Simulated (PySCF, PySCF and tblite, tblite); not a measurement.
# C₆H₉N: a path driven as rotation about a bond, and NMR exchange

How fast is rotation about a bond in C₆H₉N (`C=NC1=C[C@@H](C)C1`), and when do the exchanging lines merge?

Computed with tblite 0.8.0 (tight binding) and PySCF 2.14.0 (DFT, with response routines of our own); each step states its level. Atoms count from 0 throughout.

## Step 1: The molecule as given

16 atoms, charge 0, multiplicity 1; geometry from: force field or distance geometry start.

Bonds of the start (Å): C0–H7 1.10, C0–H8 1.10, C0–N1 1.29, C2–C3 1.34, C2–C6 1.53, C3–C4 1.50, C3–H9 1.10, C4–C5 1.52, C4–C6 1.56, C4–H10 1.10, C5–H11 1.09, C5–H12 1.10, C5–H13 1.10, C6–H14 1.10, C6–H15 1.08, N1–C2 1.45.

## Step 2: GFN2-xTB relaxation, start minimum

The job: settings as JSON, then the geometry in Å.

```
{"job": {"xc": "GFN2-xTB", "basis": "xTB", "kind": "relax"}, "charge": 0, "multiplicity": 1}
C      3.033300     0.407000    -0.209000
N      2.321700    -0.309700     0.586300
C      0.904600    -0.373800     0.302100
C     -0.102300    -1.005300     0.921100
C     -1.165600    -0.541900    -0.033900
C     -2.287300     0.298100     0.554000
C     -0.022700     0.245300    -0.742500
H      4.117000     0.505800    -0.044500
H      2.612100     0.957300    -1.066600
H     -0.133000    -1.658200     1.807000
H     -1.585400    -1.335600    -0.677600
H     -2.889300     0.748800    -0.235100
H     -2.951200    -0.320300     1.177900
H     -1.891700     1.105600     1.185500
H     -0.121000     1.342500    -0.707600
H      0.153100    -0.056700    -1.765200
```

Started as:

```bash
OMP_NUM_THREADS=1 python ens_run.py task.json out
```

This one command runs the whole study; its stages follow in the order run.

What it wrote:

```text
step      E/eV     max force
  0    -551.67974    2.352
  1    -551.77944    1.250
  2    -551.82004    0.689
  3    -551.83760    0.413
  4    -551.85262    0.384
  5    -551.85937    0.239
  6    -551.86598    0.185
  7    -551.86880    0.149
  8    -551.87029    0.090
  9    -551.87102    0.069
 10    -551.87133    0.044
 11    -551.87154    0.046
 12    -551.87172    0.035
 13    -551.87188    0.036
 14    -551.87203    0.042
 15    -551.87219    0.039
 16    -551.87239    0.037
 17    -551.87258    0.035
 18    -551.87273    0.031
 19    -551.87284    0.030
 20    -551.87293    0.031
 21    -551.87301    0.018
 22    -551.87306    0.020
 23    -551.87310    0.018
 24    -551.87315    0.022
 25    -551.87322    0.021
 26    -551.87328    0.019
 27    -551.87332    0.020
 28    -551.87336    0.018
 29    -551.87339    0.017
 30    -551.87344    0.024
 31    -551.87350    0.027
 32    -551.87355    0.020
 33    -551.87358    0.015
 34    -551.87362    0.015
 35    -551.87364    0.013
 36    -551.87366    0.009
 37    -551.87367    0.009
 38    -551.87368    0.008
 39    -551.87369    0.008
 40    -551.87370    0.006
 41    -551.87370    0.008
 42    -551.87371    0.008
 43    -551.87372    0.007
 44    -551.87372    0.007
 45    -551.87373    0.007
 46    -551.87373    0.009
 47    -551.87374    0.012
 48    -551.87376    0.011
 49    -551.87377    0.008
 50    -551.87378    0.008
 51    -551.87379    0.008
 52    -551.87380    0.011
 53    -551.87381    0.009
 54    -551.87381    0.005
 55    -551.87382    0.003
 56    -551.87382    0.003
 57    -551.87382    0.004
 58    -551.87382    0.003
 59    -551.87382    0.003
 60    -551.87382    0.004
 61    -551.87383    0.004
 62    -551.87383    0.004
 63    -551.87383    0.003
```

Relaxing gained 0.194 eV and moved the atoms by 0.05 Å on average (rms).

## Step 3: Relaxed scan, rotation

The job: settings as JSON, then the geometry in Å.

```
{"job": {"xc": "GFN2-xTB", "basis": "xTB", "coordinate": [["t", [7, 0, 1, 2], 0.5], ["t", [8, 0, 1, 2], 0.5]], "kind": "drive"}, "charge": 0, "multiplicity": 1}
C      2.992232     0.419810    -0.202100
N      2.231005    -0.256425     0.545316
C      0.893216    -0.347464     0.292846
C     -0.088860    -1.017797     0.913404
C     -1.154382    -0.540791    -0.038480
C     -2.264067     0.300722     0.571944
C     -0.025616     0.242543    -0.765555
H      4.042310     0.461154     0.046290
H      2.667402     0.969904    -1.090101
H     -0.131039    -1.659956     1.773044
H     -1.584934    -1.339581    -0.648269
H     -2.872710     0.751357    -0.209378
H     -2.904955    -0.317249     1.197139
H     -1.842020     1.092346     1.187232
H     -0.137298     1.324818    -0.732834
H      0.172117    -0.074447    -1.788502
```

What it wrote:

```text
point  coordinate     E/eV
  0    103.800     -551.82385
  1    118.200     -551.69147
  2    133.000     -551.50303
  3    149.500     -551.36926
  4    164.700     -551.36932
  5    179.700     -551.36872
  6    194.700     -551.36955
  7    209.800     -551.37137
  8    226.400     -551.49429
  9    241.300     -551.69351
 10    255.500     -551.82316
 11    269.700     -551.86764
```

The highest point is number 5, 10.5 kcal/mol above the first.

## Step 4: Nudged elastic band, leg 1

The job, as its differences from that of step 3:

```diff
@@ -1,2 +1,2 @@
-{"job": {"xc": "GFN2-xTB", "basis": "xTB", "coordinate": [["t", [7, 0, 1, 2], 0.5], ["t", [8, 0, 1, 2], 0.5]], "kind": "drive"}, "charge": 0, "multiplicity": 1}
+{"job": {"xc": "GFN2-xTB", "basis": "xTB", "kind": "neb"}, "charge": 0, "multiplicity": 1}
 C      2.992232     0.419810    -0.202100
```

What it wrote:

```text
image   E - E0 / eV
  0       0.0000
  1       0.0334
  2       0.1343
  3       0.5248
  4       0.0672
  5       0.0615
  6      -0.0000
```

The run did not converge, so its numbers are no properties of the molecule.

## Step 5: Saddle search, leg 1

The job: settings as JSON, then the geometry in Å.

```
{"job": {"xc": "GFN2-xTB", "basis": "xTB", "kind": "saddle"}, "charge": 0, "multiplicity": 1}
C      3.271254     0.473929    -0.129489
N      2.089508     0.142010    -0.005216
C      0.822881    -0.182230     0.031399
C     -0.026560    -0.827565     0.849616
C     -1.218754    -0.617831    -0.052168
C     -2.353239     0.231469     0.500148
C     -0.241558     0.128845    -0.999334
H      4.038642    -0.234121    -0.454425
H      3.612960     1.487463     0.097200
H      0.070090    -1.255951     1.827338
H     -1.624732    -1.535740    -0.489072
H     -3.051158     0.497493    -0.291539
H     -2.893275    -0.316234     1.269026
H     -1.961546     1.144679     0.942555
H     -0.451592     1.190062    -1.120221
H     -0.082922    -0.326277    -1.975819
```

What it wrote:

```text
step      E/eV     max force
  0    -551.36872   0.0356
  1    -551.36931   0.0962
  2    -551.36950   0.0370
  3    -551.36961   0.0067
  4    -551.36956   0.0320
  5    -551.36963   0.0051
  6    -551.36963   0.0000
lowest wavenumbers (cm-1): -348.0 91.6 124.8 148.6 212.3 309.6
```

Point group C1; 1 imaginary mode, 348i cm⁻¹, carried by N1, C0. It was not shown to link both ends.

At the saddle the angle C0–N1–C2 (177°) is nearly straight.

## Step 6: Saddle search, leg 1

The job: settings as JSON, then the geometry in Å.

```
{"job": {"xc": "GFN2-xTB", "basis": "xTB", "kind": "saddle"}, "charge": 0, "multiplicity": 1}
C      3.272041     0.454089    -0.069703
N      2.099689     0.068959    -0.030631
C      0.802053    -0.104599     0.009255
C     -0.022615    -0.825049     0.793031
C     -1.221242    -0.612095    -0.092330
C     -2.340386     0.214328     0.515052
C     -0.268434     0.186296    -1.023583
H      4.038809    -0.300417    -0.246689
H      3.621047     1.482464     0.069595
H      0.089072    -1.269224     1.761601
H     -1.619655    -1.524822    -0.547104
H     -3.047890     0.525670    -0.249928
H     -2.868644    -0.360943     1.271715
H     -1.915238     1.097262     0.987610
H     -0.540645     1.233478    -1.151911
H     -0.077962    -0.265396    -1.995981
```

What it wrote:

```text
step      E/eV     max force
  0    -551.34905   0.2437
  1    -551.36364   0.1579
  2    -551.36933   0.1918
  3    -551.36947   0.0658
  4    -551.36957   0.0395
  5    -551.36959   0.0372
  6    -551.36963   0.0014
lowest wavenumbers (cm-1): -348.0 91.7 124.8 148.5 212.5 309.6
```

Point group C1; 1 imaginary mode, 348i cm⁻¹, carried by N1, C0. It was not shown to link both ends.

At the saddle the angle C0–N1–C2 (177°) is nearly straight.

## Step 7: Shieldings, start: PBE0/pcSseg-1

The job: settings as JSON, then the geometry in Å.

```
{"job": {"kind": "nmr", "xc": "PBE0", "basis": "pcSseg-1", "pop": false}, "charge": 0, "multiplicity": 1}
C      2.992232     0.419810    -0.202100
N      2.231005    -0.256425     0.545316
C      0.893216    -0.347464     0.292846
C     -0.088860    -1.017797     0.913404
C     -1.154382    -0.540791    -0.038480
C     -2.264067     0.300722     0.571944
C     -0.025616     0.242543    -0.765555
H      4.042310     0.461154     0.046290
H      2.667402     0.969904    -1.090101
H     -0.131039    -1.659956     1.773044
H     -1.584934    -1.339581    -0.648269
H     -2.872710     0.751357    -0.209378
H     -2.904955    -0.317249     1.197139
H     -1.842020     1.092346     1.187232
H     -0.137298     1.324818    -0.732834
H      0.172117    -0.074447    -1.788502
```

What it wrote:

```text
coarse grid: 13160 points
cycle   1  E = -288.2585251162  dE =  1.036e+00  |g| = 4.086e-01  |ddm| = 3.615e+00
cycle   2  E = -288.2227011010  dE =  3.582e-02  |g| = 5.598e-01  |ddm| = 9.686e-01
cycle   3  E = -288.3010627786  dE = -7.836e-02  |g| = 1.213e-01  |ddm| = 6.038e-01
cycle   4  E = -288.3046159989  dE = -3.553e-03  |g| = 3.429e-02  |ddm| = 1.195e-01
cycle   5  E = -288.3048875681  dE = -2.716e-04  |g| = 8.242e-03  |ddm| = 3.451e-02
cycle   6  E = -288.3049023320  dE = -1.476e-05  |g| = 2.663e-03  |ddm| = 9.831e-03
cycle   7  E = -288.3049038955  dE = -1.563e-06  |g| = 7.054e-04  |ddm| = 2.513e-03
final grid: 126592 points
cycle   8  E = -288.3469210223  dE = -3.799e-05  |g| = 7.514e-03  |ddm| = 3.247e-02
cycle   9  E = -288.3469181581  dE =  2.864e-06  |g| = 8.300e-03  |ddm| = 1.534e-02
cycle  10  E = -288.3469354733  dE = -1.732e-05  |g| = 1.296e-03  |ddm| = 8.398e-03
cycle  11  E = -288.3469358934  dE = -4.200e-07  |g| = 3.292e-04  |ddm| = 1.289e-03
cycle  12  E = -288.3469359176  dE = -2.419e-08  |g| = 1.028e-04  |ddm| = 3.425e-04
cycle  13  E = -288.3469359200  dE = -2.456e-09  |g| = 2.165e-05  |ddm| = 1.106e-04
cycle  14  E = -288.3469359201  dE = -9.607e-11  |g| = 5.806e-06  |ddm| = 2.377e-05
converged SCF energy = -288.3469359201

GIAO shielding tensors (ppm)
atom      isotropic    diamagn.    paramagn.     s11        s22        s33       span
  0 C       35.596     254.917    -219.320    -54.131     27.905    133.014    187.145
  1 N     -128.660     326.961    -455.621   -487.848   -162.739    264.607    752.456
  2 C       32.291     256.820    -224.529    -71.424     51.527    116.771    188.195
  3 C       37.798     252.853    -215.055    -43.876     23.474    133.794    177.670
  4 C      153.067     250.396     -97.329    135.160    152.275    171.765     36.606
  5 C      164.999     246.201     -81.202    150.685    159.432    184.880     34.194
  6 C      151.904     251.979    -100.075    138.319    154.867    162.526     24.208
  7 H       24.517      27.904      -3.386     23.009     24.815     25.729      2.720
  8 H       24.235      31.869      -7.635     22.084     23.496     27.123      5.039
  9 H       25.076      33.220      -8.144     24.142     25.158     25.929      1.787
 10 H       29.006      31.267      -2.261     24.662     27.917     34.440      9.778
 11 H       30.296      29.005       1.291     26.347     27.891     36.651     10.304
 12 H       30.232      28.618       1.614     26.145     27.799     36.752     10.608
 13 H       30.925      29.936       0.989     27.420     29.471     35.885      8.466
 14 H       29.739      32.360      -2.621     26.031     29.128     34.058      8.027
 15 H       28.887      31.679      -2.792     25.351     27.367     33.944      8.593
```

It took 18 s on 1 thread of Intel Xeon at 2.80GHz, shared host; peak memory 0.75 GiB.

This run: HOMO -6.85 eV, LUMO -1.21 eV; dipole 1.64 D.

## Step 8: Shieldings, saddle of leg 1: PBE0/pcSseg-1

The job: settings as JSON, then the geometry in Å.

```
{"job": {"kind": "nmr", "xc": "PBE0", "basis": "pcSseg-1", "pop": false}, "charge": 0, "multiplicity": 1}
C      3.271836     0.475954    -0.107808
N      2.086658     0.141682    -0.028611
C      0.821352    -0.185363     0.002511
C     -0.021336    -0.835770     0.825058
C     -1.222757    -0.618016    -0.061509
C     -2.343897     0.235056     0.513497
C     -0.252083     0.124863    -1.019221
H      4.055787    -0.238110    -0.373860
H      3.598700     1.499721     0.094457
H      0.080128    -1.252471     1.807050
H     -1.641719    -1.532412    -0.493526
H     -3.060824     0.501590    -0.261134
H     -2.867178    -0.312971     1.294184
H     -1.940400     1.147803     0.946978
H     -0.461304     1.185812    -1.144026
H     -0.102960    -0.337367    -1.994041
```

What it wrote:

```text
coarse grid: 13160 points
cycle   1  E = -288.2157463868  dE =  1.172e+00  |g| = 4.546e-01  |ddm| = 3.629e+00
cycle   2  E = -288.1531279492  dE =  6.262e-02  |g| = 6.609e-01  |ddm| = 1.183e+00
cycle   3  E = -288.2736071375  dE = -1.205e-01  |g| = 8.880e-02  |ddm| = 7.756e-01
cycle   4  E = -288.2754530959  dE = -1.846e-03  |g| = 3.292e-02  |ddm| = 1.145e-01
cycle   5  E = -288.2756626487  dE = -2.096e-04  |g| = 1.700e-02  |ddm| = 3.667e-02
cycle   6  E = -288.2757223446  dE = -5.970e-05  |g| = 3.546e-03  |ddm| = 1.329e-02
cycle   7  E = -288.2757252044  dE = -2.860e-06  |g| = 8.115e-04  |ddm| = 3.784e-03
final grid: 126592 points
cycle   8  E = -288.3173910569  dE = -3.310e-05  |g| = 7.667e-03  |ddm| = 3.046e-02
cycle   9  E = -288.3173867779  dE =  4.279e-06  |g| = 8.783e-03  |ddm| = 1.581e-02
cycle  10  E = -288.3174062435  dE = -1.947e-05  |g| = 1.152e-03  |ddm| = 8.603e-03
cycle  11  E = -288.3174065636  dE = -3.201e-07  |g| = 2.734e-04  |ddm| = 1.007e-03
cycle  12  E = -288.3174065776  dE = -1.394e-08  |g| = 1.203e-04  |ddm| = 2.849e-04
cycle  13  E = -288.3174065807  dE = -3.099e-09  |g| = 4.206e-05  |ddm| = 1.433e-04
cycle  14  E = -288.3174065811  dE = -3.938e-10  |g| = 1.283e-05  |ddm| = 4.782e-05
converged SCF energy = -288.3174065811

GIAO shielding tensors (ppm)
atom      isotropic    diamagn.    paramagn.     s11        s22        s33       span
  0 C       52.541     254.228    -201.687     -3.958     22.329    139.253    143.211
  1 N     -208.005     335.014    -543.019   -708.005   -134.361    218.352    926.357
  2 C       56.272     257.619    -201.347    -40.266     77.122    131.960    172.226
  3 C      105.573     251.838    -146.266     61.463    111.333    143.922     82.459
  4 C      151.644     249.126     -97.482    131.930    153.482    169.519     37.589
  5 C      161.644     246.324     -84.680    144.458    156.004    184.470     40.012
  6 C      143.817     249.325    -105.508    128.503    139.135    163.813     35.310
  7 H       23.313      28.340      -5.028     21.188     22.145     26.605      5.417
  8 H       23.325      29.614      -6.289     21.016     22.534     26.425      5.409
  9 H       27.503      33.030      -5.527     24.942     26.735     30.833      5.891
 10 H       28.858      30.697      -1.840     24.008     27.958     34.608     10.600
 11 H       30.291      28.691       1.600     26.536     27.731     36.606     10.070
 12 H       30.261      28.678       1.583     26.448     27.983     36.351      9.903
 13 H       30.880      29.767       1.113     27.639     29.371     35.629      7.990
 14 H       29.407      30.908      -1.501     26.424     28.245     33.551      7.127
 15 H       28.618      30.010      -1.393     25.967     26.247     33.638      7.671
```

Run time: 18 s. Hardware: 1 thread of Intel Xeon at 2.80GHz, shared host; peak memory 0.77 GiB.

Key values: HOMO -5.24 eV, LUMO -0.92 eV; dipole 1.93 D.

## Step 9: Kinetics and line shapes

The job: settings as JSON, then the geometry in Å.

```
{"job": {"smiles": "C=NC1=CC(C)C1", "charge": 0, "mult": 1, "motion": "rotation", "what": "imine", "atoms": [0, 1], "drives": [{"terms": [["t", [7, 0, 1, 2], 0.5], ["t", [8, 0, 1, 2], 0.5]], "by": 180, "n": 12}], "study": "path", "level": {"kind": "nmr", "xc": "PBE0", "basis": "pcSseg-1"}, "fields": [200, 500, 600], "first": 1, "seed": 161, "kind": "path"}, "charge": 0, "multiplicity": 1}
C      2.992232     0.419810    -0.202100
N      2.231005    -0.256425     0.545316
C      0.893216    -0.347464     0.292846
C     -0.088860    -1.017797     0.913404
C     -1.154382    -0.540791    -0.038480
C     -2.264067     0.300722     0.571944
C     -0.025616     0.242543    -0.765555
H      4.042310     0.461154     0.046290
H      2.667402     0.969904    -1.090101
H     -0.131039    -1.659956     1.773044
H     -1.584934    -1.339581    -0.648269
H     -2.872710     0.751357    -0.209378
H     -2.904955    -0.317249     1.197139
H     -1.842020     1.092346     1.187232
H     -0.137298     1.324818    -0.732834
H      0.172117    -0.074447    -1.788502
```

What it wrote:

```text
stationary points (kcal/mol above the start)
  n  kind          group   xTB      DFT    lowest mode
  0  minimum      C1       0.00     0.00      72.0
  1  saddle       C1      11.63    18.76    -348.0
  2  minimum      C1      -0.00     0.00      71.9

GFN2-xTB energies: T/K, barrier G, reaction G (kcal/mol), k forward, k back (1/s)
 150.00    10.40     0.00     0.0044    0.00442
 200.00    10.38     0.00       37.6       37.7
 250.00    10.36     0.00   9.06e+03   9.08e+03
 298.15    10.35     0.00   3.23e+05   3.24e+05
 350.00    10.33     0.00   5.16e+06   5.16e+06
 400.00    10.32    -0.00   3.83e+07   3.83e+07
 500.00    10.32    -0.00   6.45e+08   6.45e+08

PBE0/pcSseg-1 + D3(BJ) energies: T/K, barrier G, reaction G (kcal/mol), k forward, k back (1/s)
 150.00    17.53     0.00   1.79e-13    1.8e-13
 200.00    17.51     0.00   6.05e-07   6.07e-07
 250.00    17.50     0.00    0.00528    0.00529
 298.15    17.48     0.00       1.91       1.92
 350.00    17.46     0.00        182        182
 400.00    17.45     0.00   4.86e+03   4.86e+03
 500.00    17.45    -0.00   4.93e+05   4.93e+05
```

Barriers by level (kcal/mol; entropies in cal/(mol K)). Zero-point and thermal terms come from xTB in every row. ΔG‡ leaves symmetry out; the rate counts equivalent paths (a factor of 2); effective ΔG‡, where given, is the barrier that would give that rate by Eyring's equation alone:

| level | ΔE‡ | with zero-point | ΔH‡ | ΔS‡ | ΔG‡ (298 K) | ΔE of reaction | k at 298 K (1/s) | effective ΔG‡ |
| --- | --- | --- | --- | --- | --- | --- | --- | --- |
| GFN2-xTB | 11.63 | 10.41 | 10.40 | 0.2 | 10.35 | 0.00 | 3.2e+05 | 9.94 |
| PBE0/pcSseg-1 + D3(BJ) | 18.76 | 17.55 | 17.53 | 0.2 | 17.48 | 0.00 | 1.9 | 17.07 |

Sites that the driver pairs across this motion, and where their lines would merge (no couplings; faster rotations or exchange between molecules can average them sooner):

| nucleus | sites: shielding (ppm) | proton frequency (MHz) | spread (Hz) | coalescence (K) | lines at 298 K |
| --- | --- | --- | --- | --- | --- |
| 1H | H7: 24.52; H8: 24.23 | 200 | 57 | 345 | 2 |
| 1H | H7: 24.52; H8: 24.23 | 500 | 141 | 357 | 2 |
| 1H | H7: 24.52; H8: 24.23 | 600 | 170 | 360 | 2 |

(Part 1 of 2 ends here.)
